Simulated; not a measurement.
**SnI2 (3R (MoS2) bulk type): testing the settings of optics runs**

Which of these optics inputs for SnI2 (3R (MoS2) bulk type) end well? Each is run as it stands.

Method: plane waves, PAW; the settings change from run to run, as each input shows.

6 further runs of the same task are left out: 6 that didn't finish.

## Step 1: The system as given

It takes space group R3m (No. 160, trigonal). The conventional cell has a = 4.313 Å, b = 4.313 Å, c = 22.296 Å, α = 90.00°, β = 90.00°, γ = 120.00°. Around Sn (site symmetry 3m) lie 6 I at 3.21 Å. Around I (site symmetry 3m) lie 3 Sn at 3.21 Å.

As a file:

```xyz
3
Lattice="2.1567 1.2452 7.4319 -2.1567 1.2452 7.4319 0.0000 -2.4904 7.4319" Properties=species:S:1:pos:R:3 pbc="T T T"
Sn    0.0000    0.0000   -0.0001
I     0.0000    0.0000    9.4609
I     0.0000    0.0000    5.4031
```

The cell was relaxed beforehand with r2SCAN+rVV10; those runs aren't shown. No run includes spin-orbit coupling, which matters for I, Sn.

For scale, an earlier run with the standard settings (PBE with spin-orbit coupling, 4×4×4, gaussian width 0.1 eV, scissors 0 eV) gave ε∞ 8.04 (xx, yy), 9.09 (zz); tallest peak of ε₂: 15.1 at 3.75 eV (complete to 10.2 eV).

## Step 2: Input 1

input.yaml

```yaml
crystal:
  lattice:
    - [2.156710755, 1.245177535, 7.4319332263]
    - [-2.156710755, 1.245177535, 7.4319332263]
    - [0.0, -2.4903550699, 7.4319332263]
  atoms:
    - { symbol: Sn, position: [-3.4434e-06, -3.4434e-06, -3.4434e-06] }
    - { symbol: I, position: [0.4243339606, 0.4243339606, 0.4243339606] }
    - { symbol: I, position: [0.2423361495, 0.2423361495, 0.2423361495] }
kpoints:
  mp_grid: { grid: [6, 6, 6] }
hamiltonian:
  xc: pbe
scf:
  occupations: { method: fixed }
output:
  optics:
    e_range: [0, 20]
    de: 0.1
    sigma: 0.4
    scissors: 0
    scheme: gaussian
    bands: scf
    kdotp_interpolation: "off"
  write_density: true
  write_potential: true
  elf: true
  volumetric_format: npy
```

Command:

```console
$ dft run input.yaml --threads 4 --pin off --max-ram 3686MiB --backend cpu --events-out ev --progress --plain --runs-dir out
```

Output:

```text
Warning: RAYON_NUM_THREADS=4 ignored (pool sized by the plan → 4); use --threads N
basis.fft_grid_basis auto: the FFT boxes are laid along the combinations [[1, -1, 0], [0, 1, 0], [0, -1, 1]] of the cell's own vectors, 4.313, 7.838 and 4.313 Å long. The dense box has 30×54×30 points. Along the cell's own vectors, as sized, it would have 54×54×54, 3.24 times as many. Of the 6 symmetry operations that the crystal satisfies within crystal.symmetry.tolerance (time reversal apart; of a slab, those that keep its plane) the dense box along the cell's own vectors carries 6, and the one as laid loses 4 of those. basis.fft_grid_basis: typed keeps the cell's own vectors: state it where this run's energies or levels are differenced outside the engine with another run's, or held beside a run that keeps those vectors. Those combinations have planes normal to reciprocal vector 3, as the cell's own vectors have. Each planar average written beside output.write_density, output.write_potential has a row for each plane of the box: 30. The volumetric files lie along those combinations, not along the cell's own vectors: a cube or XSF file states them, and fields.json those of NumPy files.
Engine: dft, aarch64-unknown-linux-gnu
Pseudopotentials: kind: paw
Pseudopotential: Sn, paw, valence charge 14, recommended cutoff 420 eV (normal), Sn.paw
Pseudopotential: I, paw, valence charge 17, recommended cutoff 420 eV (normal), I.paw
Functional definition: PBE
  parameter kappa = 0.804
  parameter beta = 0.06672455060314922
  exchange = pbe_x(kappa = kappa, mu = beta*pi^2/3)
  correlation = pbe_c(beta = beta)
Crystal: 3 atoms, lattice volume = 119.750 Å³
Basis set: ecut = 420 eV, 2311 PW (Γ), FFT grids on a1−a2, a2, −a2+a3
Bands: 29, of which v1, the nominal top of the filled ones, is band 24 counted from 1 (23 counted from 0)
Symmetry: 6 space group operations
Space group: R3m (ITA 160), of the structure as read, at distance tolerance 4.9e-5 Å
k-points: 32 of 216 (time reversal used)
Non-local potential: Sn, projectors of the file, l = 0: 2, l = 1: 2, l = 2: 2, l = 3: 2
Non-local potential: I, projectors of the file, l = 0: 2, l = 1: 2, l = 2: 2, l = 3: 2
PAW form: soft (Blöchl's): semilocal exchange-correlation on the pseudo side does not see the compensation charge
PAW one-centre angular grid: Sn, 590 points (default); XC on 64 Gauss nodes
PAW one-centre angular grid: I, 590 points (default); XC on 64 Gauss nodes
Initial density: superposition of atomic densities (neutral atoms: chi_scale 0, normalization atom), corrected by the library's trained network
Initial wavefunctions: pseudopotential atomic-orbital guess
Functional: x = pbe(κ = 0.804, μ = 0.2195149727645171), c = pbe(β = 0.06672455060314922)
SCF iter   1: F=—  HF=-21051.328899 eV  |F-HF|=—  |Δ(HF+E_count)|=         —  Δρ=1.34e-3  dr2=2.94e-3  ethr=1.77e-3  ⟨swp⟩=5.3  Hψ=3455  notcnv=0  defer=85
preconditioner: auto → Resta (q_TF=auto, 2.343 Å⁻¹)  ε∞=3.6  [insulator: Δε(μ)=1.713 eV  Ē_g=8.921 eV  n_scr=28 (ndim 8)  ℏωp=14.4 eV  f_vac=0.096  ε∞_Penn≈3.6]
SCF iter   2: F=—  HF=-21051.327845 eV  |F-HF|=—  |Δ(HF+E_count)|=   1.05e-3  Δρ=7.72e-4  dr2=7.38e-4  ethr=6.13e-6  ⟨swp⟩=2.9  Hψ=2063  notcnv=0  defer=93
SCF iter   3: F=—  HF=-21051.328207 eV  |F-HF|=—  |Δ(HF+E_count)|=   3.62e-4  Δρ=2.74e-4  dr2=8.21e-5  ethr=1.54e-6  ⟨swp⟩=2.0  Hψ=1411  notcnv=0  defer=93
SCF iter   4: F=—  HF=-21051.328287 eV  |F-HF|=—  |Δ(HF+E_count)|=   7.98e-5  Δρ=1.16e-4  dr2=1.63e-5  ethr=1.71e-7  ⟨swp⟩=2.5  Hψ=1418  notcnv=0  defer=82
SCF iter   5: F=—  HF=-21051.328308 eV  |F-HF|=—  |Δ(HF+E_count)|=   2.17e-5  Δρ=1.94e-5  dr2=7.03e-7  ethr=3.39e-8  ⟨swp⟩=2.0  Hψ=1359  notcnv=0  defer=69
SCF iter   6: F=—  HF=-21051.328308 eV  |F-HF|=—  |Δ(HF+E_count)|=   6.50e-7  Δρ=7.16e-6  dr2=9.78e-8  ethr=1.46e-9  ⟨swp⟩=2.0  Hψ=1666  notcnv=0  defer=64
SCF iter   7: F=—  HF=-21051.328308 eV  |F-HF|=—  |Δ(HF+E_count)|=   1.48e-7  Δρ=1.81e-6  dr2=6.68e-9  ethr=2.04e-10  ⟨swp⟩=3.0  Hψ=1504  notcnv=0  defer=64
SCF iter   8: F=—  HF=-21051.328308 eV  |F-HF|=—  |Δ(HF+E_count)|=   6.32e-9  Δρ=7.92e-7  dr2=1.13e-9  ethr=1.39e-11  ⟨swp⟩=3.0  Hψ=1664  notcnv=0  defer=64
SCF iter   9: F=—  HF=-21051.328308 eV  |F-HF|=—  |Δ(HF+E_count)|=  1.71e-10  Δρ=3.04e-7  dr2=1.64e-10  ethr=2.35e-12  ⟨swp⟩=2.0  Hψ=1344  notcnv=0  defer=64
SCF iter  10: F=-21051.328308 eV  HF=-21051.328308 eV  |F-HF|=7.28e-12  |Δ(HF+E_count)|=  5.09e-11  Δρ=5.60e-8  dr2=6.75e-12  ethr=1.00e-12  ⟨swp⟩=10.8  Hψ=4975  notcnv=0
SCF 1 converged in 10 iterations: F = -21051.328308 eV  dr2 = 6.75e-12
NSCF: frozen V_eff on 1 k-points
NSCF: frozen V_eff on 1 k-points
NSCF: frozen V_eff on 1 k-points
SCF converged after 10 iterations
Free energy (F): -21051.328308 eV
Harris-Foulkes:  -21051.328308 eV  (|F-HF|=7.28e-12)
Internal energy: -21051.328308 eV  (E = F + TS)
E sigma→0 (E₀):  -21051.328308 eV
Fermi energy:    5.681742 eV
--- Per-component energies (eV) ---
  E_band       = -908.816649
  E_kinetic    = 561.620898
  E_local      = -5244.901379  (includes V_loc(G=0)·N_el)
  E_nonlocal   = -215.466291
  E_hartree    = 2760.848882
  E_xc         = -639.245218
  E_vxc        = -353.240361  (∫ρ·V_xc dr)
  E_paw        = -13762.832732  (= ΣΔE_a)
  E_vpaw       = -1178.527321  (= ΣTr[D̂ρ^β])
  E_aug_tail   = -0.000006  (compensation charges beyond the density's cutoff)
  E_ewald      = -4511.352462
  E_smearing   = -0.000000  (= −TS)
  E_closure    = -0.000000  (closes the sum)
  Σ components = -21051.328308   (vs F -21051.328308, Δ=0.00e0)
--- Band table (eV; the first three rows and the last of 32) ---
  k-point 0: bands = ["-38.6341", "-38.6334", "-38.6328", "-38.6328", "-38.6326", "-38.6326", "-38.6296", "-38.6296", "-38.6284", "-38.6284", "-15.5329", "-15.5329", "-15.5003", "-15.5003", "-15.5001", "-6.8959", "-6.2680", "-0.9005", "4.2467", "4.4946", "4.5152", "4.5152", "4.8098", "4.8098", "8.5775", "8.5775", "8.6292", "11.7471", "12.2564"]
  k-point 1: bands = ["-38.6341", "-38.6333", "-38.6328", "-38.6328", "-38.6326", "-38.6326", "-38.6296", "-38.6295", "-38.6284", "-38.6283", "-15.5334", "-15.5300", "-15.5026", "-15.5007", "-15.4986", "-6.7676", "-6.1964", "-0.8269", "3.1001", "3.6791", "4.2712", "4.6612", "4.7599", "5.3875", "8.0385", "8.7718", "8.9591", "11.9067", "12.2473"]
  k-point 2: bands = ["-38.6340", "-38.6333", "-38.6329", "-38.6328", "-38.6326", "-38.6326", "-38.6296", "-38.6293", "-38.6284", "-38.6281", "-15.5346", "-15.5242", "-15.5070", "-15.5016", "-15.4953", "-6.4770", "-6.0478", "-0.8056", "2.2364", "2.7876", "3.8746", "4.3861", "4.5981", "5.0192", "7.6289", "8.9318", "8.9709", "11.5192", "12.2600"]
  k-point 31: bands = ["-38.6341", "-38.6335", "-38.6329", "-38.6329", "-38.6325", "-38.6325", "-38.6296", "-38.6296", "-38.6284", "-38.6284", "-15.5329", "-15.5329", "-15.5003", "-15.5003", "-15.5001", "-6.7178", "-6.4970", "-0.6259", "3.0848", "4.3880", "4.3880", "4.9738", "4.9738", "5.6817", "8.0447", "8.5236", "8.5236", "11.1570", "13.0156"]
```

Run time: 7.8 s. Hardware: 4 threads of Arm Neoverse N1, shared host; peak memory 0.41 GiB.

From the head of optics.tsv:

```
# eps_inf(xx yy zz) = 7.187038 7.187038 8.455419
# eps_inf_bands = summed_by_request
# eps_inf_summed_bands(xx yy zz) = 7.187038 7.187038 8.455419
# eps_inf_relative_error = 0.0755
# f_sum_n_eff(xx yy zz) = 11.884374 11.884374 12.840490 of n_electrons = 48.000000
# n_bands = 29
# valid_up_to_ev = 5.433241
# least_direct_gap_ev = 2.283692e0 at k(fractional) = 0.166667 -0.500000 -0.166667, k_point = 24, channel = 0, bands = 23 24 (counted from 0)
```

The dielectric function from optics.tsv (yy equals xx), one row in 2, cut at 5.4 eV, above which the bands summed leave lines out:

```
E (eV)  ε₂ xx  ε₂ zz  ε₁ xx   ε₁ zz
  1.40   0.00   0.00   8.40    9.99
  1.60   0.03   0.04   8.97   10.70
  1.80   0.17   0.22   9.83   11.75
  2.00   0.72   0.87  11.04   13.21
  2.20   2.12   2.44  12.31   14.73
  2.40   4.38   4.89  12.85   15.49
  2.60   6.62   7.25  12.10   15.09
  2.80   7.93   8.74  10.70   14.46
  3.00   8.46  10.24   9.55   14.72
  3.20   8.76  13.32   8.94   15.16
  3.40   9.40  17.97   8.86   13.74
  3.60  10.94  22.21   8.81    9.27
  3.80  13.37  23.88   7.71    2.62
  4.00  15.51  22.04   4.74   -4.22
  4.20  15.69  17.17   0.62   -9.01
  4.40  13.80  11.41  -2.75  -10.35
  4.60  11.21   7.18  -4.55   -9.05
  4.80   8.78   5.07  -5.26   -7.20
  5.00   6.71   4.04  -5.28   -5.99
  5.20   5.10   3.10  -4.90   -5.29
  5.40   3.79   2.03  -4.39   -4.52
```

Tallest peaks of ε₂ in the range shown (mean of the periodic axes): 17.7 at 4.00 eV.

## Step 3: Input 2

input.yaml: that of step 2 with these lines changed.

```diff
@@ -10,3 +10,3 @@
 kpoints:
-  mp_grid: { grid: [6, 6, 6] }
+  mp_grid: { grid: [4, 4, 4] }
 hamiltonian:
@@ -17,12 +17,7 @@
   optics:
-    e_range: [0, 20]
-    de: 0.1
-    sigma: 0.4
-    scissors: 0
-    scheme: gaussian
-    bands: scf
-    kdotp_interpolation: "off"
-  write_density: true
-  write_potential: true
-  elf: true
-  volumetric_format: npy
+    e_range: [0, 15]
+    de: 0.2
+    sigma: 0.25
+    scissors: 1.0
+    scheme: fermi_dirac
+    bands: auto
```

Command:

```console
$ dft run input.yaml --threads 4 --pin off --max-ram 3686MiB --backend cpu --events-out ev --progress --plain --runs-dir out
```

Output:

```text
Warning: RAYON_NUM_THREADS=4 ignored (pool sized by the plan → 4); use --threads N
basis.fft_grid_basis auto: the FFT boxes are laid along the combinations [[1, 0, -1], [0, 1, -1], [0, 0, 1]] of the cell's own vectors, 4.313, 4.313 and 7.838 Å long. The dense box has 30×30×54 points. Along the cell's own vectors, as sized, it would have 54×54×54, 3.24 times as many. Of the 6 symmetry operations that the crystal satisfies within crystal.symmetry.tolerance (time reversal apart; of a slab, those that keep its plane) the dense box along the cell's own vectors carries 6, and the one as laid loses 4 of those. basis.fft_grid_basis: typed keeps the cell's own vectors: state it where this run's energies or levels are differenced outside the engine with another run's, or held beside a run that keeps those vectors.
[... 9 set-up lines as earlier in the session ...]
Crystal: 3 atoms, lattice volume = 119.750 Å³
Basis set: ecut = 420 eV, 2311 PW (Γ), FFT grids on a1−a3, a2−a3, a3
Bands: 29, of which v1, the nominal top of the filled ones, is band 24 counted from 1 (23 counted from 0)
[... 2 set-up lines as earlier in the session ...]
k-points: 13 of 64 (time reversal used)
[... 8 set-up lines as earlier in the session ...]
SCF iter   1: F=—  HF=-21051.322974 eV  |F-HF|=—  |Δ(HF+E_count)|=         —  Δρ=1.36e-3  dr2=3.13e-3  ethr=1.77e-3  ⟨swp⟩=5.2  Hψ=1405  notcnv=0  defer=32
preconditioner: auto → Resta (q_TF=auto, 2.343 Å⁻¹)  ε∞=3.6  [insulator: Δε(μ)=1.727 eV  Ē_g=8.933 eV  n_scr=28 (ndim 8)  ℏωp=14.4 eV  f_vac=0.096  ε∞_Penn≈3.6]
SCF iter   2: F=—  HF=-21051.321887 eV  |F-HF|=—  |Δ(HF+E_count)|=   1.09e-3  Δρ=7.75e-4  dr2=7.69e-4  ethr=6.53e-6  ⟨swp⟩=2.8  Hψ=839  notcnv=0  defer=37
SCF iter   3: F=—  HF=-21051.322252 eV  |F-HF|=—  |Δ(HF+E_count)|=   3.65e-4  Δρ=2.77e-4  dr2=8.73e-5  ethr=1.60e-6  ⟨swp⟩=2.0  Hψ=574  notcnv=0  defer=37
SCF iter   4: F=—  HF=-21051.322330 eV  |F-HF|=—  |Δ(HF+E_count)|=   7.79e-5  Δρ=1.19e-4  dr2=1.74e-5  ethr=1.82e-7  ⟨swp⟩=2.8  Hψ=657  notcnv=0  defer=32
SCF iter   5: F=—  HF=-21051.322350 eV  |F-HF|=—  |Δ(HF+E_count)|=   1.93e-5  Δρ=1.93e-5  dr2=7.28e-7  ethr=3.63e-8  ⟨swp⟩=2.0  Hψ=554  notcnv=0  defer=26
SCF iter   6: F=—  HF=-21051.322353 eV  |F-HF|=—  |Δ(HF+E_count)|=   3.28e-6  Δρ=7.53e-6  dr2=1.05e-7  ethr=1.52e-9  ⟨swp⟩=2.0  Hψ=672  notcnv=0  defer=24
SCF iter   7: F=—  HF=-21051.322353 eV  |F-HF|=—  |Δ(HF+E_count)|=   1.55e-7  Δρ=1.80e-6  dr2=6.47e-9  ethr=2.19e-10  ⟨swp⟩=3.0  Hψ=611  notcnv=0  defer=24
SCF iter   8: F=—  HF=-21051.322353 eV  |F-HF|=—  |Δ(HF+E_count)|=   5.59e-9  Δρ=7.49e-7  dr2=1.03e-9  ethr=1.35e-11  ⟨swp⟩=2.0  Hψ=676  notcnv=0  defer=24
SCF iter   9: F=—  HF=-21051.322353 eV  |F-HF|=—  |Δ(HF+E_count)|=  1.02e-10  Δρ=2.81e-7  dr2=1.41e-10  ethr=2.15e-12  ⟨swp⟩=2.0  Hψ=546  notcnv=0  defer=24
SCF iter  10: F=-21051.322353 eV  HF=-21051.322353 eV  |F-HF|=7.28e-12  |Δ(HF+E_count)|=  4.37e-11  Δρ=5.60e-8  dr2=6.71e-12  ethr=1.00e-12  ⟨swp⟩=11.0  Hψ=2014  notcnv=0
SCF 1 converged in 10 iterations: F = -21051.322353 eV  dr2 = 6.71e-12
NSCF: frozen V_eff on 13 k-points
Optics k sum: 0 of 13 k-points
[...]
NSCF: frozen V_eff on 1 k-points
NSCF: frozen V_eff on 1 k-points
NSCF: frozen V_eff on 1 k-points
output.optics: what the bands over the 118 summed would add to eps1, eps2 and the energy-loss function is held between a lower and an upper bound (4 Lanczos steps). eps1, eps2 and their loss function (loss_summed_bands) are given on every row as the summed bands alone make them. Along an axis, on a row where the two bounds hold the loss function to about 1 % of the greater of itself and 0.5 % of |1/eps|, its cell (loss_completed) is given, with the completed eps1 and eps2 that it is formed of (a cell that is left empty reads nan in the table and null in the record). The two bounds hold it so along every axis on all 76 rows up to 15.000 eV. The run works to bound the rows up to 31.007 eV and no higher ones: a peak of the loss function over that energy may be left empty with no warning. To have the run work for it, set output.optics.bands.spectra_wanted_up_to to a higher energy. perfect_screening_sum, loss_f_sum_n_eff and, beside carriers, perfect_screening_limit are those of loss_summed_bands: over the bounded function the two sums would run over rows that are not all bounded, and lack what the bands left out lay past the top of the energy grid. Bounded is said of the bands left out alone, which are those that the basis at basis.ecutwfc holds: it says nothing of that cutoff, of the k-point mesh, of what the sum inside its cells errs by (eps2_relative_error), of the factors of all_electron_strengths, nor of how far the SCF is converged. The bands left out are taken at the k-points, and what their mean over the points' cells stands off that by is in neither bound: the run's estimate of it, which the test of a row counts in, is 0.03 % of |eps| at the most among the values given; where the mean stood off by over 0.5 % the points' spread read 0.1 to 3 times that
SCF converged after 10 iterations
Free energy (F): -21051.322353 eV
Harris-Foulkes:  -21051.322353 eV  (|F-HF|=7.28e-12)
Internal energy: -21051.322353 eV  (E = F + TS)
E sigma→0 (E₀):  -21051.322353 eV
Fermi energy:    5.682542 eV
--- Per-component energies (eV) ---
  E_band       = -908.735483
  E_kinetic    = 561.642281
  E_local      = -5244.999942  (includes V_loc(G=0)·N_el)
  E_nonlocal   = -215.451548
  E_hartree    = 2760.942223
  E_xc         = -639.245554
  E_vxc        = -353.242119  (∫ρ·V_xc dr)
  E_paw        = -13762.857345  (= ΣΔE_a)
  E_vpaw       = -1178.568652  (= ΣTr[D̂ρ^β])
  E_aug_tail   = -0.000006  (compensation charges beyond the density's cutoff)
  E_ewald      = -4511.352462
  E_smearing   = -0.000000  (= −TS)
  E_closure    = -0.000000  (closes the sum)
  Σ components = -21051.322353   (vs F -21051.322353, Δ=0.00e0)
--- Band table (eV; the first three rows and the last of 13) ---
  k-point 0: bands = ["-38.6336", "-38.6324", "-38.6317", "-38.6317", "-38.6311", "-38.6311", "-38.6268", "-38.6268", "-38.6263", "-38.6263", "-15.5302", "-15.5302", "-15.4987", "-15.4985", "-15.4985", "-6.8946", "-6.2667", "-0.8990", "4.2471", "4.4951", "4.5166", "4.5166", "4.8110", "4.8110", "8.5794", "8.5794", "8.6305", "11.7484", "12.2580"]
  k-point 1: bands = ["-38.6335", "-38.6323", "-38.6318", "-38.6318", "-38.6312", "-38.6311", "-38.6268", "-38.6266", "-38.6263", "-38.6261", "-15.5312", "-15.5243", "-15.5029", "-15.4993", "-15.4955", "-6.6275", "-6.1216", "-0.7861", "2.5579", "3.1924", "4.0627", "4.5209", "4.7350", "5.2773", "7.8096", "8.8997", "9.0100", "11.5682", "12.3495"]
  k-point 2: bands = ["-38.6334", "-38.6322", "-38.6319", "-38.6318", "-38.6312", "-38.6311", "-38.6267", "-38.6263", "-38.6263", "-38.6259", "-15.5326", "-15.5184", "-15.5074", "-15.5001", "-15.4921", "-6.3062", "-5.9716", "-0.9030", "2.0594", "2.5418", "3.7070", "4.1171", "4.2609", "4.9255", "7.4283", "8.7886", "9.0057", "11.6289", "12.4265"]
  k-point 12: bands = ["-38.6336", "-38.6324", "-38.6318", "-38.6318", "-38.6311", "-38.6311", "-38.6268", "-38.6268", "-38.6263", "-38.6263", "-15.5302", "-15.5302", "-15.4987", "-15.4985", "-15.4985", "-6.7164", "-6.4958", "-0.6243", "3.0848", "4.3893", "4.3893", "4.9751", "4.9751", "5.6825", "8.0458", "8.5254", "8.5254", "11.1579", "13.0197"]
```

Run time: 80 s. Hardware: 4 threads of Arm Neoverse N1, shared host; peak memory 0.95 GiB.

From the head of optics.tsv:

```
# eps_inf(xx yy zz) = 6.667095 6.667095 7.551230
# eps_inf_bands = all
# eps_inf_summed_bands(xx yy zz) = 6.653145 6.653145 7.536968
# eps_inf_completed(xx yy zz) = 6.667095 6.667095 7.551230
# eps2_relative_error = 0.0013
# eps_inf_relative_error = 0.0038
# f_sum_n_eff(xx yy zz) = 47.377395 47.377395 47.253424 of n_electrons = 48.000000
# n_bands = 118
# n_bands_set_by = photon_energy
# valid_up_to_ev = 39.130026
# least_direct_gap_ev = 2.363246e0 at k(fractional) = -0.500000 -0.500000 -0.500000, k_point = 12, channel = 0, bands = 23 24 (counted from 0)
```

The dielectric function from optics.tsv (yy equals xx), one row in 5 (narrow peaks fall between the rows):

```
E (eV)  ε₂ xx  ε₂ zz  ε₁ xx  ε₁ zz
  1.40   0.00   0.00   7.16   8.18
  2.40   0.17   0.18   8.77  10.17
  3.40   4.49   5.15  11.97  14.92
  4.40   9.69  16.81   8.92  11.15
  5.40  13.33  12.33  -0.39  -6.86
  6.40   4.13   2.36  -3.23  -3.76
  7.40   2.48   2.12   0.37   1.53
  8.40   3.41   4.91   1.62  -0.03
  9.40   4.55   3.76  -0.49  -1.12
 10.40   3.10   2.56  -1.27  -1.51
 11.40   1.98   1.48  -1.41  -1.31
 12.40   1.27   1.22  -0.98  -0.82
 13.40   0.89   0.81  -0.61  -0.66
 14.40   0.70   0.61  -0.34  -0.30
```

Tallest peaks of ε₂ (mean of the periodic axes): 15.3 at 5.00 eV, 4.6 at 9.00 eV.

## Step 4: How the runs ended

```tsv
input	settings	ended	result	time
1	PBE, 6×6×6, gaussian width 0.4 eV, scissors 0 eV	converged	ε∞ 7.19 (xx, yy), 8.46 (zz); tallest peak of ε₂: 17.7 at 4.00 eV (complete to 5.4 eV)	7.8 s
2	PBE, 4×4×4, fermi-dirac width 0.25 eV, scissors 1 eV	converged	ε∞ 6.67 (xx, yy), 7.55 (zz); tallest peak of ε₂: 15.3 at 5.00 eV	80 s
```

**Reading.** 2 converged. Among the runs without a faulty setting ε∞ spans 6.96 (PBE, scissors 1 eV) to 7.61 (PBE, scissors 0 eV); meshes, bands summed and other settings differ too, as the inputs show. These numbers test the settings; they aren't properties of the solid.
